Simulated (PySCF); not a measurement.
**SiN2H6O2 (SMILES N[Si](N)(O)O) at 6 levels**

Aim: a comparison of 6 runs (HF/STO-3G, HF/3-21G, B3LYP/6-31G*, BP86/def2-SVP, PBE0/def2-SVP, PBE0/6-311G**) of SiN2H6O2. Input form: a Python script.

Program for the calculation: PySCF 2.14.0.

## (1) Starting point

The species is SiN2H6O2 (11 atoms), meant as a singlet with charge 0. SMILES: `N[Si](N)(O)O`. The shape is that of a PBE0-D4/def2-TZVP optimisation. This is one conformer, not always the lowest.

Bond lengths: N1–Si2 1.699 Å, Si2–N3 1.697 Å, Si2–O4 1.647 Å, Si2–O5 1.648 Å, N1–H6 1.005 Å, N1–H7 1.005 Å, N3–H8 1.004 Å, N3–H9 1.004 Å, O4–H10 0.958 Å, O5–H11 0.958 Å. Some angles: N1–Si2–N3 112.2°, N1–Si2–O4 116.5°, N1–Si2–O5 101.6°, N3–Si2–O4 101.9°, N3–Si2–O5 115.2°, O4–Si2–O5 110.1°, Si2–N1–H6 122.6°, Si2–N1–H7 120.4°, Si2–N3–H8 122.0°, Si2–N3–H9 122.6°.

## (2) Energy and gradient at HF/STO-3G (run 1)

Contents of input.py:

```python
from pyscf import gto, scf

molecule = gto.M(
    atom='''
N       -1.169000       0.968200       0.528400
Si       0.075700       0.030500      -0.149300
N        0.564900      -1.225600       0.880900
O        1.501200       0.802900      -0.441600
O       -0.608500      -0.453100      -1.568700
H       -1.020700       1.577900       1.313000
H       -1.968400       1.228300      -0.022700
H        1.533900      -1.432600       1.044000
H       -0.054900      -1.654600       1.543700
H        1.504400       1.391500      -1.197300
H       -0.293200      -1.290400      -1.910000
''',
    max_memory=1860,
    spin=0,
    basis='sto-3g',
    verbose=3,
    charge=0,
)

hf = scf.RHF(molecule)
hf.conv_tol = 1e-10
hf.kernel()
if not hf.converged:
    hf = hf.newton().run(hf.mo_coeff, hf.mo_occ)

e_tot = hf.e_tot
print('E = %.10f Eh' % e_tot)
grad = hf.nuc_grad_method().kernel()
dip = hf.dip_moment()
pop, q = hf.mulliken_pop()
```

Run with:

```bash
$ OMP_NUM_THREADS=1 python input.py
```

What it wrote:

```text
converged SCF energy = -544.330544522016
[... 9 lines left out ...]
Dipole moment(X, Y, Z, Debye):  0.05269,  0.10104,  0.06401
[... 47 lines left out ...]
charge of   10H =      0.17038
```

It took 2.4 s on 1 thread of Intel Xeon at 2.70GHz, shared host; peak memory 0.12 GiB.

## (3) Energy and forces at HF/3-21G (run 2)

Contents of job.py:

```python
from pyscf import gto

mol = gto.M(
    atom='''
N     -2.209090     1.829633     0.998531
Si     0.143052     0.057637    -0.282136
N      1.067506    -2.316048     1.664660
O      2.836857     1.517261    -0.834503
O     -1.149898    -0.856235    -2.964413
H     -1.928843     2.981799     2.481210
H     -3.719737     2.321151    -0.042897
H      2.898651    -2.707222     1.972874
H     -0.103746    -3.126741     2.917170
H      2.842904     2.629554    -2.262569
H     -0.554068    -2.438503    -3.609377
''',
    verbose=4,
    max_memory=1860,
    unit='bohr',
    spin=0,
    basis='3-21g',
)

mf = mol.RHF()
mf.conv_tol = 1e-10
mf.kernel()
if not mf.converged:
    mf = mf.newton().run(mf.mo_coeff, mf.mo_occ)

e_final = mf.e_tot
print('E(%s) = %.9f' % ('HF', e_final))
grad = mf.nuc_grad_method().kernel()
dip = mf.dip_moment()
pop, q = mf.mulliken_pop()
```

Run with:

```bash
$ OMP_NUM_THREADS=1 python job.py
```

What it wrote:

```text
PySCF version 2.14.0

[... 65 lines left out ...]
converged SCF energy = -548.254607063653
[... 12 lines left out ...]
Dipole moment(X, Y, Z, Debye): -0.02936, -0.05320,  0.16153
[... 73 lines left out ...]
charge of   10H =      0.40752
```

It took 2.3 s on 1 thread of Intel Xeon at 2.70GHz, shared host; peak memory 0.13 GiB.

Run 3 isn't shown in full; the table further down has it.

## (4) Energy and forces at BP86/def2-SVP (run 4)

Contents of input.py:

```python
import pyscf.grad
from pyscf import gto, dft

molecule = gto.M(
    atom='''
N     -1.169000     0.968200     0.528400
Si     0.075700     0.030500    -0.149300
N      0.564900    -1.225600     0.880900
O      1.501200     0.802900    -0.441600
O     -0.608500    -0.453100    -1.568700
H     -1.020700     1.577900     1.313000
H     -1.968400     1.228300    -0.022700
H      1.533900    -1.432600     1.044000
H     -0.054900    -1.654600     1.543700
H      1.504400     1.391500    -1.197300
H     -0.293200    -1.290400    -1.910000
''',
    spin=0,
    verbose=3,
    basis='def2-svp',
    max_memory=1860,
    charge=0,
)

mf = dft.RKS(molecule)
mf.xc = 'bp86'
mf.conv_tol = 1e-10
mf.grids.level = 5
mf.kernel()
if not mf.converged:
    mf = mf.newton().run(mf.mo_coeff, mf.mo_occ)

etot = mf.e_tot
print(f'total energy: {etot:.8f} hartree')
grad = mf.Gradients().kernel()
mf.analyze()
```

Run with:

```bash
$ OMP_NUM_THREADS=1 python input.py
```

What it wrote:

```text
converged SCF energy = -552.940275090581
[... 23 lines left out ...]
MO #14  energy= -0.496138408533281 occ= 2
[... 17 lines left out ...]
MO #32  energy= 0.159695564973843  occ= 0
[... 17 lines left out ...]
MO #50  energy= 0.748746494873075  occ= 0
[... 17 lines left out ...]
MO #68  energy= 1.3749679578302    occ= 0
[... 17 lines left out ...]
MO #86  energy= 2.4979889167101    occ= 0
[... 17 lines left out ...]
MO #104 energy= 3.6322209368693    occ= 0
[... 12 lines left out ...]
Dipole moment(X, Y, Z, Debye): -0.06855, -0.10951,  0.22640
```

Wall time 41 s (1 thread of Intel Xeon at 2.70GHz, shared host); peak memory 1 GiB.

Run 5 isn't shown in full; the table further down has it.

## (5) Energy and gradient at PBE0/6-311G(d,p) (run 6)

Contents of input.py:

```python
# N[Si](N)(O)O
from pyscf import gto, dft

system = gto.Mole()
system.atom = '''
N       -1.169000       0.968200       0.528400
Si       0.075700       0.030500      -0.149300
N        0.564900      -1.225600       0.880900
O        1.501200       0.802900      -0.441600
O       -0.608500      -0.453100      -1.568700
H       -1.020700       1.577900       1.313000
H       -1.968400       1.228300      -0.022700
H        1.533900      -1.432600       1.044000
H       -0.054900      -1.654600       1.543700
H        1.504400       1.391500      -1.197300
H       -0.293200      -1.290400      -1.910000
'''
system.verbose = 4
system.spin = 0
system.charge = 0
system.basis = '6-311g**'
system.max_memory = 1860
system.build()

mf = dft.RKS(system, xc='pbe0')
mf.conv_tol = 1e-10
mf.grids.level = 5
mf.kernel()
if not mf.converged:
    mf = mf.newton().run(mf.mo_coeff, mf.mo_occ)

etot = mf.e_tot
print('E(%s) = %.9f' % ('PBE0', etot))
grad = mf.nuc_grad_method().kernel()
dip = mf.dip_moment()
pop, q = mf.mulliken_pop()
```

Run with:

```bash
$ OMP_NUM_THREADS=1 python input.py
```

What it wrote:

```text
PySCF version 2.14.0

[... 78 lines left out ...]
converged SCF energy = -552.899134241894
[... 13 lines left out ...]
Dipole moment(X, Y, Z, Debye): -0.08308, -0.12700,  0.24452
[... 146 lines left out ...]
charge of   10H =      0.28593
```

It took 63 s on 1 thread of Intel Xeon at 2.70GHz, shared host; peak memory 1.5 GiB.

## (6) Overview of the runs

| run | level | Cartesian functions | integration grid | energy (Eh) | dipole moment (D) | HOMO energy (eV) | LUMO energy (eV) | wall time |
| --- | --- | --- | --- | --- | --- | --- | --- | --- |
| 1 | HF/STO-3G | no | – | -544.330545 | 0.13 | -8.27 | 13.17 | 2.4 s |
| 2 | HF/3-21G | no | – | -548.254607 | 0.17 | -10.56 | 6.34 | 2.3 s |
| 3 | B3LYP/6-31G* (Cartesian functions) | yes | 5 | -553.196936 | 0.27 | -6.42 | 1.45 | 39 s |
| 4 | BP86/def2-SVP | no | 5 | -552.940275 | 0.26 | -5.28 | 0.72 | 41 s |
| 5 | PBE0/def2-SVP | no | 5 | -552.513758 | 0.26 | -6.78 | 1.54 | 41 s |
| 6 | PBE0/6-311G** | no | 5 | -552.899134 | 0.29 | -6.97 | 1.01 | 63 s |

## (7) Results

| quantity | value |
| --- | --- |
| run 6: total energy | -552.89913 Eh |
| run 6: dipole moment | 0.29 D |
| run 6: HOMO energy | -6.97 eV |
| run 6: LUMO energy | 1.01 eV |
| run 6: HOMO–LUMO gap | 7.98 eV |
| run 6: largest force on an atom | 0.400 eV/Å |

In words: The dipole moment runs from 0.13 D (HF/STO-3G) to 0.29 D (PBE0/6-311G**). The two ends differ in method and basis. The HOMO–LUMO gap runs from 6.00 eV (BP86/def2-SVP) to 21.45 eV (HF/STO-3G). Totals of different functionals can't be ranked against each other. In run 1 the basis is minimal, so dipoles, gaps and forces are rough. All runs together took 3.1 min, the longest 63 s.
